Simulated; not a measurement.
Working through a rigid scan of one bond angle of CH₅AsSe, SMILES C[AsH][SeH]

With the program's Python interface.

Notebook, run cell by cell (the value of a cell's last expression is shown):

In [1]:
```python
from dataclasses import dataclass

import dft as az
from ase import Atoms
```

In [2]:
```python
@dataclass
class RunConfig:
    basis_set: str = "def2-SVP"
    functional: str = "PBE"
    dispersion: str = "d3bj"
    force_tol: float = 0.02
```

In [3]:
```python
cfg = RunConfig()
```

In [4]:
```python
atoms = Atoms(["C", "As", "Se", "H", "H", "H", "H", "H"], positions=[
    [-0.4714, 0.7212, -0.4067],
    [1.1755, -0.2329, -0.4544],
    [0.4184, -1.7471, 1.2362],
    [-0.337, 1.7083, -1.0147],
    [-0.7827, 1.0199, 0.6093],
    [-1.3241, 0.1578, -0.861],
    [1.8689, 0.736, 0.5883],
    [-0.4556, -2.4203, 0.2472],
])
```

In [5]:
```python
# start the scan from a relaxed geometry
first = (
    az.Crystal.molecule_from_ase(atoms).calculation()
    .basis(gaussian=cfg.basis_set)
    .functional(cfg.functional, dispersion=cfg.dispersion)
    .accuracy("medium")
    .relax(force_tolerance=cfg.force_tol, max_steps=80)
)
atoms.positions = first.run(threads=1).report["positions_ang"]

rows = []
for angle in [90, 100, 110, 120, 135, 150, 165, 179]:
    bent = atoms.copy()
    bent.set_angle(1, 2, 7, angle, indices=[7])
    calc = (
        az.Crystal.molecule_from_ase(bent).calculation()
        .basis(gaussian=cfg.basis_set)
        .functional(cfg.functional, dispersion=cfg.dispersion)
        .accuracy("medium")
    )
    rows.append((angle, calc.run(threads=1).report["free_energy_ev"]))
floor = min(e for _, e in rows)
for angle, e in rows:
    print(f"angle As1-Se2-H7 = {angle:3d} deg   {1000 * (e - floor):9.1f} meV")
```
```text
angle As1-Se2-H7 =  90 deg         0.0 meV
angle As1-Se2-H7 = 100 deg        31.9 meV
angle As1-Se2-H7 = 110 deg       170.7 meV
angle As1-Se2-H7 = 120 deg       404.6 meV
angle As1-Se2-H7 = 135 deg       905.1 meV
angle As1-Se2-H7 = 150 deg      1531.0 meV
angle As1-Se2-H7 = 165 deg      2166.2 meV
angle As1-Se2-H7 = 179 deg      2494.2 meV
```

Reading the output:
- The settings weren't tested for convergence.
- The scan is rigid, and the energies are electronic, in a modest basis. The zero is the lowest point of the grid, which needn't be the minimum.
- Finished in 59 s on 1 thread of Arm Neoverse V1 (shared host), peak memory 0.22 GiB.

(Lines on the test bed's own set-up are left out of the output.)
